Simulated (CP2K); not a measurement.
# r2SCAN/TZV2P-MOLOPT-SCAN-GTH (core potential) run of SiH3Br (SMILES [SiH3]Br)

What is the energy change on altering one bond length of SiH3Br at r2SCAN/TZV2P-MOLOPT-SCAN-GTH (core potential)? 

The results are computed with CP2K 2026.2.

### Step 1. Starting point

The species is SiH3Br (5 atoms), meant as a singlet with charge 0. As SMILES, `[SiH3]Br`. Geometry: relaxed at PBE0-D4/def2-TZVP.

Bond lengths: Si1–Br2 2.219 Å, Si1–H3 1.481 Å, Si1–H4 1.481 Å, Si1–H5 1.481 Å. Angles: Br2–Si1–H3 108.4°, Br2–Si1–H4 108.4°, Br2–Si1–H5 108.4°, H3–Si1–H4 110.5°, H3–Si1–H5 110.5°, H4–Si1–H5 110.5°.

### Step 2. A single-point energy at r2SCAN/TZV2P-MOLOPT-SCAN-GTH (core potential)

molecule.inp

```
&FORCE_EVAL
  METHOD QS
  &DFT
    BASIS_SET_FILE_NAME BASIS_MOLOPT_UZH
    POTENTIAL_FILE_NAME POTENTIAL_UZH
    CHARGE 0
    MULTIPLICITY 1
    &QS
      METHOD GPW
      EPS_DEFAULT 1.0E-10
    &END
    &MGRID
      CUTOFF 550
      REL_CUTOFF 50
      NGRIDS 4
    &END
    &POISSON
      PERIODIC NONE
      POISSON_SOLVER MULTIPOLE
    &END
    &SCF
      SCF_GUESS ATOMIC
      EPS_SCF 1.0E-06
      MAX_SCF 30
      &OT ON
        MINIMIZER CG
        PRECONDITIONER FULL_ALL
      &END
      &OUTER_SCF
        EPS_SCF 1.0E-06
        MAX_SCF 5
      &END
    &END
    &XC
      &XC_FUNCTIONAL
        &MGGA_X_R2SCAN
        &END
        &MGGA_C_R2SCAN
        &END
      &END
    &END
    &PRINT
      &MOMENTS
        PERIODIC F
        REFERENCE COM
        MAX_MOMENT 1
      &END
      &MO_CUBES
        NLUMO 1
        NHOMO -1
        WRITE_CUBE F
      &END
      &HIRSHFELD OFF
      &END
    &END
  &END
  &SUBSYS
    &CELL
      ABC [angstrom] 9.9 9.2 9.3
      PERIODIC NONE
    &END
    &COORD
      Si    -0.147420     0.056100    -0.043220
      Br     1.853020    -0.705130     0.543250
      H     -1.064550    -0.105170     1.107850
      H     -0.625550    -0.731350    -1.202270
      H     -0.015510     1.485560    -0.405610
    &END
    &TOPOLOGY
      &CENTER_COORDINATES
      &END
    &END
    &KIND Si
      BASIS_SET TZV2P-MOLOPT-SCAN-GTH-q4
      POTENTIAL GTH-SCAN-q4
    &END
    &KIND Br
      BASIS_SET TZV2P-MOLOPT-SCAN-GTH-q7
      POTENTIAL GTH-SCAN-q7
    &END
    &KIND H
      BASIS_SET TZV2P-MOLOPT-SCAN-GTH-q1
      POTENTIAL GTH-SCAN-q1
    &END
  &END
&END

&GLOBAL
  PROJECT molecule
  RUN_TYPE ENERGY
  PRINT_LEVEL MEDIUM
&END
```

Run with:

```bash
OMP_NUM_THREADS=1 cp2k.psmp -i molecule.inp -o molecule.out
```

What it wrote:

```text
CP2K| version string:                                       CP2K version 2026.2
[...]
 GLOBAL| Method name                                                        CP2K
[...]
 GLOBAL| Run type                                                         ENERGY
[...]
 DFT| Spin restricted Kohn-Sham (RKS) calculation                            RKS
 DFT| Multiplicity                                                             1
[...]
 DFT| Charge                                                                   0
[...]
 FUNCTIONAL| MGGA_X_R2SCAN:
[...]
 FUNCTIONAL| MGGA_C_R2SCAN:
[...]
 QS| Method:                                                                 GPW
[...]
 QS| Density cutoff [a.u.]:                                                275.0
[...]
 QS| Relative density cutoff [a.u.]:                                        25.0
[...]
                             - Atoms:                                          5
[...]
                             - Spherical basis functions:                    100
[...]
 Number of electrons:                                                         14
[...]
     1 OT CG       0.15E+00    2.1     0.13419743       -18.4430519957 -1.84E+01
[...]
    16 OT CG       0.10E+00    2.4     0.00000088       -19.1996336051 -1.33E-10
  *** SCF run converged in    16 steps ***
[...]
  Overlap energy of the core charge distribution:               0.00000003554742
  Self energy of the core charge distribution:                -42.44806563438448
  Core Hamiltonian energy:                                      9.89270065101926
  Hartree energy:                                              18.24185607148828
  Exchange-correlation energy:                                 -4.88612472877682
  Total energy:                                               -19.19963360510635
[...]
                     Mulliken Population Analysis
 #  Atom  Element  Kind  Atomic population                           Net charge
       1     Si       1          3.542633                              0.457367
       2     Br       2          7.275085                             -0.275085
       3     H        3          1.061069                             -0.061069
       4     H        3          1.061028                             -0.061028
       5     H        3          1.060184                             -0.060184
 # Total charge                             14.000000                  0.000000
[...]
  Dipole moment [Debye]
    X= -0.1199137E+01 Y=  0.4685314E+00 Z= -0.3564288E+00  Total=      1.3358493
[...]
 HOMO - LUMO gap [eV] :    6.601475
 ENERGY| Total FORCE_EVAL ( QS ) energy [hartree]            -19.199633605106353
[...]
```

Run time: 62 s. Hardware: 1 thread of Arm Neoverse V2, shared host; peak memory 1.1 GiB.

### Step 3. The distorted shape

molecule.inp

```
&GLOBAL
  PROJECT molecule
  RUN_TYPE ENERGY
  PRINT_LEVEL MEDIUM
&END GLOBAL
&FORCE_EVAL
  METHOD Quickstep
  &DFT
    BASIS_SET_FILE_NAME BASIS_MOLOPT_UZH
    POTENTIAL_FILE_NAME POTENTIAL_UZH
    # Quickstep
    &QS
      METHOD GPW
      EPS_DEFAULT 1.0E-10
    &END QS
    &MGRID
      CUTOFF 550
      REL_CUTOFF 50
      NGRIDS 4
    &END MGRID
    # isolated system
    &POISSON
      PERIODIC NONE
      POISSON_SOLVER MULTIPOLE
    &END POISSON
    &SCF
      SCF_GUESS ATOMIC
      EPS_SCF 1.0E-06
      MAX_SCF 40
      &OT
        MINIMIZER DIIS
        PRECONDITIONER FULL_ALL
      &END OT
      &OUTER_SCF
        EPS_SCF 1.0E-06
        MAX_SCF 5
      &END OUTER_SCF
    &END SCF
    &XC
      &XC_FUNCTIONAL
        &MGGA_X_R2SCAN
        &END MGGA_X_R2SCAN
        &MGGA_C_R2SCAN
        &END MGGA_C_R2SCAN
      &END XC_FUNCTIONAL
    &END XC
    &PRINT
      &MOMENTS
        PERIODIC F
        REFERENCE COM
        MAX_MOMENT 1
      &END MOMENTS
      &MO_CUBES
        NLUMO 1
        NHOMO -1
        WRITE_CUBE F
      &END MO_CUBES
      &HIRSHFELD OFF
      &END HIRSHFELD
    &END PRINT
  &END DFT
  # atoms, cell and kinds
  &SUBSYS
    &CELL
      ABC 9.9 9.5 9.7
      PERIODIC NONE
    &END CELL
    &COORD
      Si     4.408345     4.547102     5.027832
      Br     6.408785     3.785872     5.614302
      H      3.491215     4.385832     6.178902
      H      3.786789     3.523438     3.521098
      H      4.540255     5.976562     4.665442
    &END COORD
    &KIND Si
      BASIS_SET TZV2P-MOLOPT-SCAN-GTH-q4
      POTENTIAL GTH-SCAN-q4
    &END KIND
    &KIND Br
      BASIS_SET TZV2P-MOLOPT-SCAN-GTH-q7
      POTENTIAL GTH-SCAN-q7
    &END KIND
    &KIND H
      BASIS_SET TZV2P-MOLOPT-SCAN-GTH-q1
      POTENTIAL GTH-SCAN-q1
    &END KIND
  &END SUBSYS
&END FORCE_EVAL
```

Run with:

```bash
OMP_NUM_THREADS=1 cp2k.psmp -i molecule.inp -o molecule.out
```

What it wrote:

```text
CP2K| version string:                                       CP2K version 2026.2
[...]
 GLOBAL| Method name                                                        CP2K
[...]
 GLOBAL| Run type                                                         ENERGY
[...]
 DFT| Spin restricted Kohn-Sham (RKS) calculation                            RKS
 DFT| Multiplicity                                                             1
[...]
 DFT| Charge                                                                   0
[...]
 FUNCTIONAL| MGGA_X_R2SCAN:
[...]
 FUNCTIONAL| MGGA_C_R2SCAN:
[...]
 QS| Method:                                                                 GPW
[...]
 QS| Density cutoff [a.u.]:                                                275.0
[...]
 QS| Relative density cutoff [a.u.]:                                        25.0
[...]
                             - Atoms:                                          5
[...]
                             - Spherical basis functions:                    100
[...]
 Number of electrons:                                                         14
[...]
     1 OT DIIS     0.15E+00    2.3     0.12481478       -18.5080640734 -1.85E+01
[...]
    16 OT DIIS     0.15E+00    2.6     0.00000079       -19.1616774083 -5.73E-11
  *** SCF run converged in    16 steps ***
[...]
  Overlap energy of the core charge distribution:               0.00000002423241
  Self energy of the core charge distribution:                -42.44806563438448
  Core Hamiltonian energy:                                      9.71070770106953
  Hartree energy:                                              18.38073941788311
  Exchange-correlation energy:                                 -4.80505891708768
  Total energy:                                               -19.16167740828713
[...]
                     Mulliken Population Analysis
 #  Atom  Element  Kind  Atomic population                           Net charge
       1     Si       1          3.604052                              0.395948
       2     Br       2          7.248987                             -0.248987
       3     H        3          1.046101                             -0.046101
       4     H        3          1.055533                             -0.055533
       5     H        3          1.045327                             -0.045327
 # Total charge                             14.000000                 -0.000000
[...]
  Dipole moment [Debye]
    X= -0.8851319E+00 Y=  0.7128229E+00 Z=  0.1204618E+00  Total=      1.1428412
[...]
 HOMO - LUMO gap [eV] :    6.002568
 ENERGY| Total FORCE_EVAL ( QS ) energy [hartree]            -19.161677408287126
[...]
```

Run time: 44 s. Hardware: 1 thread of Arm Neoverse V2, shared host; peak memory 1.2 GiB.

### Step 4. Outcome

At r2SCAN/TZV2P-MOLOPT-SCAN-GTH (core potential):

```
                                                          quantity         value
                                         first shape: total energy  -19.19963 Eh
                                        first shape: dipole moment        1.34 D
                                          first shape: HOMO energy      -7.48 eV
                                          first shape: LUMO energy      -0.88 eV
                                        first shape: HOMO–LUMO gap       6.60 eV
                                     distorted shape: total energy  -19.16168 Eh
                                    distorted shape: dipole moment        1.14 D
                                      distorted shape: HOMO energy      -7.35 eV
                                      distorted shape: LUMO energy      -1.34 eV
                                    distorted shape: HOMO–LUMO gap       6.00 eV
energy change with the Si1–H4 bond stretched from 1.481 to 1.925 Å      1.033 eV
```

What this shows: With the Si1–H4 bond stretched from 1.481 to 1.925 Å the energy rises by 1.03 eV (100 kJ/mol). The first shape isn't relaxed at this level, so the change isn't measured from a minimum.
